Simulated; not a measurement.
# CuTe: one candidate structure

Aim: relax CuTe from this start, tungsten carbide type (P-6m2, No. 187), and see where it ends.

Program: an electronic-structure code. Level of theory: DFT r2SCAN, scalar-relativistic, plane waves, PAW. These are calculated values, not measurements.

## 1. Starting point

Symmetry: P-6m2, No. 187, hexagonal system. The conventional cell has a = 3.601 Å, b = 3.601 Å, c = 3.513 Å, α = 90.00°, β = 90.00°, γ = 120.00°. Cu (site symmetry -6m2) is surrounded by 6 Te at 2.72 Å. Te (site symmetry -6m2) is surrounded by 6 Cu at 2.72 Å.

As a file:

```cif
data_structure
_symmetry_space_group_name_H-M 'P-6m2'
_symmetry_Int_Tables_number 187
_cell_length_a 3.6015
_cell_length_b 3.6015
_cell_length_c 3.5127
_cell_angle_alpha 90.000
_cell_angle_beta 90.000
_cell_angle_gamma 120.000
_cell_volume 39.46
loop_
_atom_site_label
_atom_site_type_symbol
_atom_site_symmetry_multiplicity
_atom_site_Wyckoff_symbol
_atom_site_fract_x
_atom_site_fract_y
_atom_site_fract_z
_atom_site_occupancy
Cu1 Cu 1 a 0.00000 0.00000 0.00000 1
Te1 Te 1 f 0.66667 0.33333 0.50000 1
```

## 2. Probe: one point at the start

File input.yaml:

```yaml
crystal:
  lattice:
    - [3.6014807794, 0.0, 0.0]
    - [-1.8007403897, 3.1189738462, 0.0]
    - [0.0, 0.0, 3.5126992176]
  atoms:
    - { symbol: Cu, position: [0.0, 0.0, 0.0] }
    - { symbol: Te, position: [0.6666666667, 0.3333333333, 0.5] }
basis:
  ecutwfc: 500
kpoints:
  mp_grid: { grid: [6, 6, 6] }
hamiltonian:
  xc: r2scan
scf:
  occupations: { method: gaussian, width: 0.1 }
  lower_state_search: "off"
output:
  forces: true
  stress: true
  eigenvalues: true
```

On the command line:

```
> dft run input.yaml --threads 1 --pin off --max-ram 2560MiB --backend cpu --events-out ev --progress --plain --runs-dir out
```

Standard output, shortened:

```text
Warning: RAYON_NUM_THREADS=1 ignored (pool sized by the plan → 1); use --threads N
[...]
Pseudopotentials: kind: paw
Pseudopotential: Cu, paw, valence charge 19, recommended cutoff 500 eV (meta_gga), Cu.paw
Pseudopotential: Te, paw, valence charge 16, recommended cutoff 500 eV (meta_gga), Te.paw
Functional definition: r2SCAN
[...]
Crystal: 2 atoms, lattice volume = 39.458 Å³
Basis set: ecut = 500 eV, 1021 PW (Γ), exchange–correlation on 108×108×108 points (64 copies of the dense FFT grid, shifted against one another)
Bands: 22, of which v1, the nominal top of the filled ones, is band 18 counted from 1 (17 counted from 0)
Symmetry: 12 space group operations
Space group: P-6m2 (ITA 187), of the structure as read, at distance tolerance 3.4e-5 Å
k-points: 28 of 216 (time reversal used)
[...]
SCF iter   1: F=-13625.316954 eV  HF=-13625.518876 eV  |F-HF|=2.02e-1  |Δ(HF+E_count)|=         —  Δρ=3.26e-2  dr2=2.47e-1  dr2_τ=1.09e-3  ethr=1.77e-3  ⟨swp⟩=4.5  Hψ=2675  notcnv=0
[...]
SCF iter   8: F=-13625.496940 eV  HF=-13625.496940 eV  |F-HF|=8.40e-10  |Δ(HF+E_count)|=   9.98e-8  Δρ=6.47e-6  dr2=9.65e-9  dr2_τ=1.52e-10  ethr=2.86e-10  ⟨swp⟩=7.4  Hψ=2861  notcnv=0
[...]
SCF converged after 8 iterations
Free energy (F): -13625.496940 eV
[...]
E sigma→0 (E₀):  -13625.494232 eV
Entropy (-TS):   -0.005417 eV (-2.708 meV/atom)
Fermi energy:    13.305779 eV
[...]
--- Forces (eV/Å), atoms counted from 1 ---
  atom   1  Cu    -0.00000000    -0.00000000     0.00000000
  atom   2  Te    -0.00000000     0.00000000     0.00000000
[...]
--- Stress (GPa, compression-positive) ---
        6.873210      -0.000000       0.000000
       -0.000000       6.873210       0.000000
        0.000000       0.000000       5.501354
  P = ⅓ Tr σ = 6.4159 GPa (64.159 kbar)
--- Band table (eV; the first three rows and the last of 28) ---
  k-point 0: bands = ["-103.1822", "-59.0436", "-59.0238", "-59.0238", "-24.7976", "-24.7771", "-24.7771", "-24.7730", "-24.7730", "-1.0047", "9.7874", "9.7874", "9.8088", "10.3785", "10.3785", "11.7672", "14.1979", "14.1979", "16.1881", "19.3881", "20.0538", "20.0538"]
[...]
```

Wall time 13 s (1 thread of an x86-64 CPU, shared host); peak memory 0.43 GiB.

The probe gives pressure 6.4 GPa, largest force 0.00 eV/Å, gap on this mesh none (metal). With stress or forces this large, a rough relaxation on a coarse mesh goes ahead of the careful one.

## 3. Coarse relaxation

Edit input.yaml of step 2 so:

```diff
@@ -21 +21,6 @@
   eigenvalues: true
+relax:
+  adjacent_minimum: "off"
+  f_tol: 0.04
+  max_steps: 70
+  cell: { stress_tol: 0.4 }
```

On the command line:

```
> dft run input.yaml --threads 1 --pin off --max-ram 2560MiB --backend cpu --events-out ev --progress --plain --runs-dir out
```

Standard output:

```text
Warning: RAYON_NUM_THREADS=1 ignored (pool sized by the plan → 1); use --threads N
Engine: dft, x86_64-unknown-linux-gnu
[... 4 set-up lines as earlier in the session ...]
  parameter k0 = 0.174
  parameter k1 = 0.065
  parameter a1 = 4.9479
  exchange = r2scan_x(k0 = k0, k1 = k1, a1 = a1)
  correlation = r2scan_c
Crystal: 2 atoms, lattice volume = 39.458 Å³
Basis set: ecut = 500 eV, 1021 PW (Γ), exchange–correlation on 108×108×108 points (64 copies of the dense FFT grid, shifted against one another)
Bands: 22, of which v1, the nominal top of the filled ones, is band 18 counted from 1 (17 counted from 0)
[... 2 set-up lines as earlier in the session ...]
k-points: 28 of 216 (time reversal used)
Non-local potential: Cu, projectors of the file, l = 0: 3, l = 1: 2, l = 2: 3, l = 3: 1
Non-local potential: Te, projectors of the file, l = 0: 2, l = 1: 2, l = 2: 2, l = 3: 2
PAW form: soft (Blöchl's): semilocal exchange-correlation on the pseudo side does not see the compensation charge
PAW frozen core: Cu, regenerated for the run's functional (the file was generated under x = pbe(κ = 0.804, μ = 0.2195149727645171), c = pbe(β = 0.06672455060314922))
PAW frozen core: Te, regenerated for the run's functional (the file was generated under x = pbe(κ = 0.804, μ = 0.2195149727645171), c = pbe(β = 0.06672455060314922))
PAW one-centre angular grid: Cu, 590 points (default); XC on 160 Gauss nodes
PAW one-centre angular grid: Te, 590 points (default); XC on 160 Gauss nodes
Initial density: superposition of atomic densities (neutral atoms: chi_scale 0, normalization atom), corrected by the library's trained network
Initial wavefunctions: pseudopotential atomic-orbital guess
Functional: x = r2scan, c = r2scan; τ floored in thin density (d = 2e-4 eV/Å³)
SCF iter   1: F=-13625.316954 eV  HF=-13625.518876 eV  |F-HF|=2.02e-1  |Δ(HF+E_count)|=         —  Δρ=3.26e-2  dr2=2.47e-1  dr2_τ=1.09e-3  ethr=1.77e-3  ⟨swp⟩=4.5  Hψ=2675  notcnv=0
preconditioner: auto → none  [insulator: Δε(μ)=0.177 eV  Ē_g=10.330 eV  σ=0.100 eV  W_gap=0.79  n_scr=8 (ndim 8)  ℏωp=24.4 eV  f_vac=0.001  D(μ)=0.71/eV (n_scr^D=2)  ε∞_Penn≈6.6]
SCF iter   2: F=-13624.676980 eV  HF=-13625.636856 eV  |F-HF|=9.60e-1  |Δ(HF+E_count)|=   1.18e-1  Δρ=5.41e-2  dr2=7.98e-1  dr2_τ=2.76e-3  ethr=7.05e-4  ⟨swp⟩=2.9  Hψ=1603  notcnv=0  defer=14  recentre
SCF iter   3: F=-13625.484677 eV  HF=-13625.497289 eV  |F-HF|=1.26e-2  |Δ(HF+E_count)|=   1.40e-1  Δρ=1.05e-2  dr2=2.48e-2  dr2_τ=3.37e-4  ethr=7.05e-4  ⟨swp⟩=2.1  Hψ=1242  notcnv=0  defer=13
SCF iter   4: F=-13625.495219 eV  HF=-13625.497240 eV  |F-HF|=2.02e-3  |Δ(HF+E_count)|=   4.92e-5  Δρ=2.45e-3  dr2=2.20e-3  dr2_τ=2.95e-5  ethr=7.09e-5  ⟨swp⟩=2.0  Hψ=1146  notcnv=0  defer=14
SCF iter   5: F=-13625.496681 eV  HF=-13625.496985 eV  |F-HF|=3.04e-4  |Δ(HF+E_count)|=   2.55e-4  Δρ=1.03e-3  dr2=3.77e-4  dr2_τ=1.83e-6  ethr=6.27e-6  ⟨swp⟩=1.2  Hψ=724  notcnv=0  defer=14
SCF iter   6: F=-13625.496936 eV  HF=-13625.496939 eV  |F-HF|=3.12e-6  |Δ(HF+E_count)|=   4.54e-5  Δρ=1.55e-4  dr2=5.31e-6  dr2_τ=3.13e-8  ethr=1.08e-6  ⟨swp⟩=2.0  Hψ=866  notcnv=0  defer=14
SCF iter   7: F=-13625.496940 eV  HF=-13625.496940 eV  |F-HF|=6.09e-8  |Δ(HF+E_count)|=   7.51e-7  Δρ=3.76e-5  dr2=2.53e-7  dr2_τ=2.79e-9  ethr=1.52e-8  ⟨swp⟩=2.0  Hψ=843  notcnv=0  defer=14
SCF iter   8: F=-13625.496940 eV  HF=-13625.496940 eV  |F-HF|=8.59e-10  |Δ(HF+E_count)|=   1.00e-7  Δρ=6.48e-6  dr2=9.67e-9  dr2_τ=1.52e-10  ethr=2.86e-10  ⟨swp⟩=7.4  Hψ=2859  notcnv=0
SCF 1 converged in 8 iterations: F = -13625.496940 eV  dr2 = 9.67e-9
relax step   1: F+E_penalty+E_count = -13625.49694010 eV  Δ(F+E_penalty+E_count) = +0.000e0 eV  max|allowed force component| = 2.804e-17 eV/Å  Δτ_max = 0.0000 Å  P = +6.416 GPa  Ω = 39.458 Å³  (8 SCF iters, dr2 threshold 1.00e-7 eV, accepted)
Crystal: 2 atoms, lattice volume = 43.951 Å³
Basis set: ecut = 500 eV, 1117 PW (Γ), exchange–correlation on 108×108×108 points (64 copies of the dense FFT grid, shifted against one another)
Initial density: handed on by an earlier stage of this run
Initial wavefunctions: those handed on with the density
iter 1 solved again at ethr=2.31e-4 eV; its pass at ethr=3.10e-3 eV (dr2=8.09e-2 eV) is discarded
SCF iter   1: F=-13625.488608 eV  HF=-13625.347327 eV  |F-HF|=1.41e-1  |Δ(HF+E_count)|=         —  Δρ=1.79e-2  dr2=8.06e-2  dr2_τ=1.65e-1  ethr=2.31e-4  ⟨swp⟩=1.0  Hψ=4071  notcnv=0
preconditioner: auto → LDOS  [insulator: Δε(μ)=0.158 eV  Ē_g=9.611 eV  σ=0.100 eV  W_gap=0.73  n_scr=20 (ndim 8)  ℏωp=23.1 eV  f_vac=0.022  D(μ)=1.06/eV (n_scr^D=8)  ε∞_Penn≈6.8  β→1.0]
SCF iter   2: F=-13625.482421 eV  HF=-13625.582794 eV  |F-HF|=1.00e-1  |Δ(HF+E_count)|=   2.35e-1  Δρ=1.96e-2  dr2=8.47e-2  dr2_τ=3.48e-4  ethr=2.30e-4  ⟨swp⟩=2.4  Hψ=1359  notcnv=0
SCF iter   3: F=-13625.557895 eV  HF=-13625.559978 eV  |F-HF|=2.08e-3  |Δ(HF+E_count)|=   2.28e-2  Δρ=3.20e-3  dr2=4.17e-3  dr2_τ=1.14e-4  ethr=2.30e-4  ⟨swp⟩=2.0  Hψ=1229  notcnv=0  defer=13
SCF iter   4: F=-13625.558116 eV  HF=-13625.559523 eV  |F-HF|=1.41e-3  |Δ(HF+E_count)|=   4.56e-4  Δρ=1.65e-3  dr2=1.29e-3  dr2_τ=1.26e-5  ethr=1.19e-5  ⟨swp⟩=2.0  Hψ=1150  notcnv=0  defer=13
SCF iter   5: F=-13625.559153 eV  HF=-13625.559363 eV  |F-HF|=2.09e-4  |Δ(HF+E_count)|=   1.60e-4  Δρ=6.09e-4  dr2=2.20e-4  dr2_τ=1.10e-6  ethr=3.70e-6  ⟨swp⟩=1.5  Hψ=766  notcnv=0  defer=13
SCF iter   6: F=-13625.559323 eV  HF=-13625.559327 eV  |F-HF|=4.46e-6  |Δ(HF+E_count)|=   3.57e-5  Δρ=1.00e-4  dr2=7.27e-6  dr2_τ=4.35e-8  ethr=6.29e-7  ⟨swp⟩=2.1  Hψ=851  notcnv=0  defer=13
SCF iter   7: F=-13625.559321 eV  HF=-13625.559321 eV  |F-HF|=1.21e-7  |Δ(HF+E_count)|=   5.59e-6  Δρ=2.06e-5  dr2=2.42e-7  dr2_τ=1.70e-9  ethr=2.08e-8  ⟨swp⟩=2.1  Hψ=798  notcnv=0  defer=13
SCF iter   8: F=-13625.559321 eV  HF=-13625.559321 eV  |F-HF|=1.34e-8  |Δ(HF+E_count)|=   1.63e-8  Δρ=1.04e-5  dr2=2.30e-8  dr2_τ=1.05e-10  ethr=5.71e-10  ⟨swp⟩=7.5  Hψ=2885  notcnv=0
SCF 2 converged in 8 iterations: F = -13625.559321 eV  dr2 = 2.30e-8
relax step   2: F+E_penalty+E_count = -13625.55932148 eV  Δ(F+E_penalty+E_count) = -6.238e-2 eV  max|allowed force component| = 8.963e-18 eV/Å  Δτ_max = 0.0000 Å  P = -1.723 GPa  Ω = 43.951 Å³  energy of the carried Pulay correction = -1.487e-3 eV  (8 SCF iters, dr2 threshold 2.00e-7 eV, accepted)
Crystal: 2 atoms, lattice volume = 43.065 Å³
iter 1 solved again at ethr=1.46e-5 eV; its pass at ethr=3.10e-3 eV (dr2=5.11e-3 eV) is discarded
SCF iter   1: F=-13625.561626 eV  HF=-13625.555340 eV  |F-HF|=6.29e-3  |Δ(HF+E_count)|=         —  Δρ=4.60e-3  dr2=5.20e-3  dr2_τ=7.24e-3  ethr=1.46e-5  ⟨swp⟩=2.1  Hψ=3774  notcnv=0
preconditioner: auto → LDOS  [metal: Δε(μ)=0.068 eV  Ē_g=9.647 eV  σ=0.100 eV  W_gap=0.34  n_scr=20 (ndim 8)  ℏωp=23.3 eV  f_vac=0.018  D(μ)=1.27/eV (n_scr^D=8)  β→1.0]
SCF iter   2: F=-13625.561999 eV  HF=-13625.567662 eV  |F-HF|=5.66e-3  |Δ(HF+E_count)|=   1.23e-2  Δρ=4.83e-3  dr2=5.03e-3  dr2_τ=2.00e-5  ethr=1.46e-5  ⟨swp⟩=2.0  Hψ=1309  notcnv=0
SCF iter   3: F=-13625.566138 eV  HF=-13625.566282 eV  |F-HF|=1.44e-4  |Δ(HF+E_count)|=   1.38e-3  Δρ=7.86e-4  dr2=3.91e-4  dr2_τ=5.66e-6  ethr=1.44e-5  ⟨swp⟩=2.0  Hψ=898  notcnv=0
SCF iter   4: F=-13625.566087 eV  HF=-13625.566280 eV  |F-HF|=1.93e-4  |Δ(HF+E_count)|=   2.35e-6  Δρ=6.44e-4  dr2=1.92e-4  dr2_τ=1.42e-6  ethr=1.12e-6  ⟨swp⟩=2.2  Hψ=1049  notcnv=0
SCF iter   5: F=-13625.566211 eV  HF=-13625.566262 eV  |F-HF|=5.11e-5  |Δ(HF+E_count)|=   1.81e-5  Δρ=3.22e-4  dr2=5.25e-5  dr2_τ=2.20e-7  ethr=5.49e-7  ⟨swp⟩=1.0  Hψ=614  notcnv=0
SCF iter   6: F=-13625.566251 eV  HF=-13625.566254 eV  |F-HF|=2.70e-6  |Δ(HF+E_count)|=   8.24e-6  Δρ=7.80e-5  dr2=2.95e-6  dr2_τ=1.36e-8  ethr=1.50e-7  ⟨swp⟩=1.8  Hψ=675  notcnv=0
SCF iter   7: F=-13625.566253 eV  HF=-13625.566253 eV  |F-HF|=1.48e-7  |Δ(HF+E_count)|=   3.50e-7  Δρ=1.99e-5  dr2=1.44e-7  dr2_τ=6.00e-10  ethr=5.71e-10  ⟨swp⟩=4.2  Hψ=2707  notcnv=0
SCF 3 converged in 7 iterations: F = -13625.566253 eV  dr2 = 1.44e-7
relax step   3: F+E_penalty+E_count = -13625.56625305 eV  Δ(F+E_penalty+E_count) = -6.932e-3 eV  max|allowed force component| = 9.686e-18 eV/Å  Δτ_max = 0.0000 Å  P = -0.159 GPa  Ω = 43.065 Å³  energy of the carried Pulay correction = -1.199e-3 eV  (7 SCF iters, dr2 threshold 2.00e-7 eV, accepted)
Basis set: ecut = 500 eV, 1117 PW (Γ), exchange–correlation on 120×120×108 points (64 copies of the dense FFT grid, shifted against one another)
Initial wavefunctions: pseudopotential atomic-orbital guess (no wavefunctions were taken with the density)
iter 1 solved again at ethr=8.22e-8 eV; its pass at ethr=3.10e-3 eV (dr2=2.88e-5 eV) is discarded
SCF iter   1: F=-13625.567965 eV  HF=-13625.567707 eV  |F-HF|=2.58e-4  |Δ(HF+E_count)|=         —  Δρ=3.10e-4  dr2=3.21e-6  dr2_τ=8.33e-6  ethr=8.22e-8  ⟨swp⟩=4.0  Hψ=4738  notcnv=0
preconditioner: auto → LDOS  [metal: Δε(μ)=0.035 eV  Ē_g=9.662 eV  σ=0.100 eV  W_gap=0.20  n_scr=20 (ndim 8)  ℏωp=23.3 eV  f_vac=0.018  D(μ)=1.26/eV (n_scr^D=8)  β→1.0]
SCF iter   2: F=-13625.567868 eV  HF=-13625.567981 eV  |F-HF|=1.14e-4  |Δ(HF+E_count)|=   2.75e-4  Δρ=5.75e-4  dr2=9.32e-5  dr2_τ=3.50e-7  ethr=9.17e-9  ⟨swp⟩=2.7  Hψ=1147  notcnv=0  recentre
SCF iter   3: F=-13625.567958 eV  HF=-13625.567949 eV  |F-HF|=8.86e-6  |Δ(HF+E_count)|=   3.26e-5  Δρ=1.60e-4  dr2=8.60e-6  dr2_τ=7.58e-7  ethr=9.17e-9  ⟨swp⟩=2.1  Hψ=1108  notcnv=0
SCF iter   4: F=-13625.567953 eV  HF=-13625.567963 eV  |F-HF|=1.08e-5  |Δ(HF+E_count)|=   1.47e-5  Δρ=1.94e-4  dr2=9.89e-6  dr2_τ=9.42e-8  ethr=9.17e-9  ⟨swp⟩=2.0  Hψ=1067  notcnv=0
SCF iter   5: F=-13625.567962 eV  HF=-13625.567962 eV  |F-HF|=1.47e-7  |Δ(HF+E_count)|=   1.10e-6  Δρ=2.44e-5  dr2=1.68e-7  dr2_τ=3.43e-9  ethr=9.17e-9  ⟨swp⟩=2.0  Hψ=796  notcnv=0
SCF iter   6: F=-13625.567962 eV  HF=-13625.567962 eV  |F-HF|=2.76e-9  |Δ(HF+E_count)|=   1.03e-8  Δρ=1.78e-6  dr2=7.17e-10  dr2_τ=9.56e-11  ethr=3.66e-12  ⟨swp⟩=4.5  Hψ=2816  notcnv=0
SCF 4 converged in 6 iterations: F = -13625.567962 eV  dr2 = 7.17e-10
relax step   4: F+E_penalty+E_count = -13625.56796234 eV  Δ(F+E_penalty+E_count) = -1.709e-3 eV  max|allowed force component| = 9.541e-18 eV/Å  Δτ_max = 0.0000 Å  P = -0.123 GPa  Ω = 43.065 Å³  stress off target by 2.24e-1 GPa  SCF on the basis re-selected at this cell (its energy is not comparable with the rows above)  (6 SCF iters)
basis re-selected at this cell: Δ(F+E_penalty+E_count) = -1.709e-3 eV, ΔP = +0.036 GPa vs the last step (what re-selecting the basis moved, of the pressure what is left beyond the Pulay correction that the steps carried, after the strain that the cell walked since its last selection, with what the two solves' SCF thresholds leave and, on support functions, any second-order correction that the steps lacked; it is no measure of the basis error at this ecutwfc). The dense FFT grid was sized anew with the basis: this SCF ran on 30×30×27 points, the steps before it on 27×27×27, so part of this shift can come from that change (see relax.cell in the input reference). This SCF's stress stands 2.24e-1 GPa from its target on what of the cell is left free (relax.cell.stress_tol is 4.00e-1 GPa) and its largest allowed force component is 9.54e-18 eV/Å (relax.f_tol is 4.00e-2 eV/Å): within both
SCF converged after 6 iterations
Free energy (F): -13625.567962 eV
Harris-Foulkes:  -13625.567962 eV  (|F-HF|=2.76e-9)
Internal energy: -13625.561641 eV  (E = F + TS)
E sigma→0 (E₀):  -13625.564801 eV
Entropy (-TS):   -0.006322 eV (-3.161 meV/atom)
Fermi energy:    11.677123 eV
--- Per-component energies (eV) ---
  E_band       = -702.436173
  E_kinetic    = 479.962982
  E_local      = -6101.967127  (includes V_loc(G=0)·N_el)
  E_nonlocal   = 94.968464
  E_hartree    = 2970.674855
  E_xc         = -197.137867
  E_vxc        = -233.226881  (∫ρ·V_xc dr)
  E_paw        = -6373.340487  (= ΣΔE_a)
  E_vpaw       = -898.812346  (= ΣTr[D̂ρ^β])
  E_aug_tail   = 0.000094  (compensation charges beyond the density's cutoff)
  E_vtau       = 15.289677  (kinetic-family band-sum trace: ∫τ·v_τ [+ j·A + Jᵃ·Aᵃ] dr)
  E_ewald      = -4498.706302
  E_core_change = -0.016253  (= ΣΔE_core)
  E_smearing   = -0.006322  (= −TS)
  E_closure    = 0.000000  (closes the sum)
  Σ components = -13625.567962   (vs F -13625.567962, Δ=0.00e0)
--- Forces (eV/Å), atoms counted from 1 ---
  atom   1  Cu     0.00000000    -0.00000000     0.00000000
  atom   2  Te     0.00000000     0.00000000     0.00000000
  max |Σ_I F_I| component: 1.85e-17 eV/Å
--- Stress (GPa, compression-positive) ---
       -0.223969       0.000000       0.000000
        0.000000      -0.223969       0.000000
        0.000000       0.000000       0.080082
  P = ⅓ Tr σ = -0.1226 GPa (-1.226 kbar)
--- Band table (eV; the first three rows and the last of 28) ---
  k-point 0: bands = ["-104.5443", "-60.4139", "-60.3840", "-60.3840", "-26.2123", "-26.1957", "-26.1957", "-26.1950", "-26.1950", "-1.9241", "8.4161", "8.4161", "8.5592", "9.0462", "9.0462", "10.9313", "12.1560", "12.1560", "14.3205", "17.6897", "18.0262", "18.0262"]
  k-point 1: bands = ["-104.5442", "-60.4142", "-60.3840", "-60.3840", "-26.2061", "-26.1973", "-26.1973", "-26.1949", "-26.1949", "-1.6431", "8.0211", "8.4845", "8.4845", "8.9726", "8.9726", "9.4299", "12.3502", "12.3502", "15.6185", "18.3219", "18.3219", "19.3759"]
  k-point 2: bands = ["-104.5442", "-60.4146", "-60.3840", "-60.3840", "-26.2005", "-26.2005", "-26.1947", "-26.1947", "-26.1937", "-0.9255", "5.7746", "8.5840", "8.5840", "8.8836", "8.8836", "9.2204", "12.7643", "12.7643", "16.8089", "19.1082", "19.1082", "20.3290"]
  k-point 27: bands = ["-104.5442", "-60.4148", "-60.3842", "-60.3842", "-26.2051", "-26.2046", "-26.1890", "-26.1884", "-26.1817", "1.0731", "6.5291", "7.0685", "7.7392", "9.0020", "9.2058", "9.4708", "9.8369", "11.0906", "11.7000", "13.3121", "21.4871", "22.8055"]
--- Relaxed structure (3 steps of the walk, 3 accepted, 1 SCFs on fresh bases) ---
  F+E_penalty+E_count = -13625.56796234 eV   max|allowed force component| = 9.541e-18 eV/Å   (the final SCF, on the basis selected at the relaxed cell)
  cell:  # Å, volume = 43.0649 Å³
    - [3.770481834310879, -4.34646019588197e-33, 0.0]
    - [-1.8852409171554394, 3.26533305302097, 0.0]
    - [0.0, 0.0, 3.497830216527813]
  atoms:
    - { symbol: Cu, position: [-2.7755575615628914e-17, 1.3173084323969892e-33, 0.0] }
    - { symbol: Te, position: [0.6666666666666666, 0.33333333333333326, 0.49999999999999994] }
```

Run time: 48 s. Hardware: 1 thread of an x86-64 CPU, shared host; peak memory 0.49 GiB.

Relaxation path:

```
step  energy from step 1 (eV/cell)  largest force component (eV/Å)  pressure (GPa)  volume (Å³)
   1                        0.0000                          0.0000            6.42        39.46
   2                       -0.0624                          0.0000           -1.72        43.95
   3                       -0.0693                          0.0000           -0.16        43.06
   4                       -0.0710                          0.0000           -0.12        43.06
```

Step 1 is the start. Step 4 repeats the geometry before it on a plane-wave basis chosen anew for that cell, so its energy need not be comparable with the rows above.

|  | before | after | change |
| --- | --- | --- | --- |
| a (Å) | 3.601 | 3.770 | +4.7 % |
| b (Å) | 3.601 | 3.770 | +4.7 % |
| c (Å) | 3.513 | 3.498 | -0.4 % |
| volume (Å³/atom) | 19.73 | 21.53 | +9.1 % |
| shortest distance (Å) | 2.722 | 2.792 | +2.6 % |
| space group (0.01 Å) | P-6m2 | P-6m2 | same |

The run keeps the 12 symmetry operations of the start, so it could not have lowered the symmetry.

(Continued in part 2 of 2.)
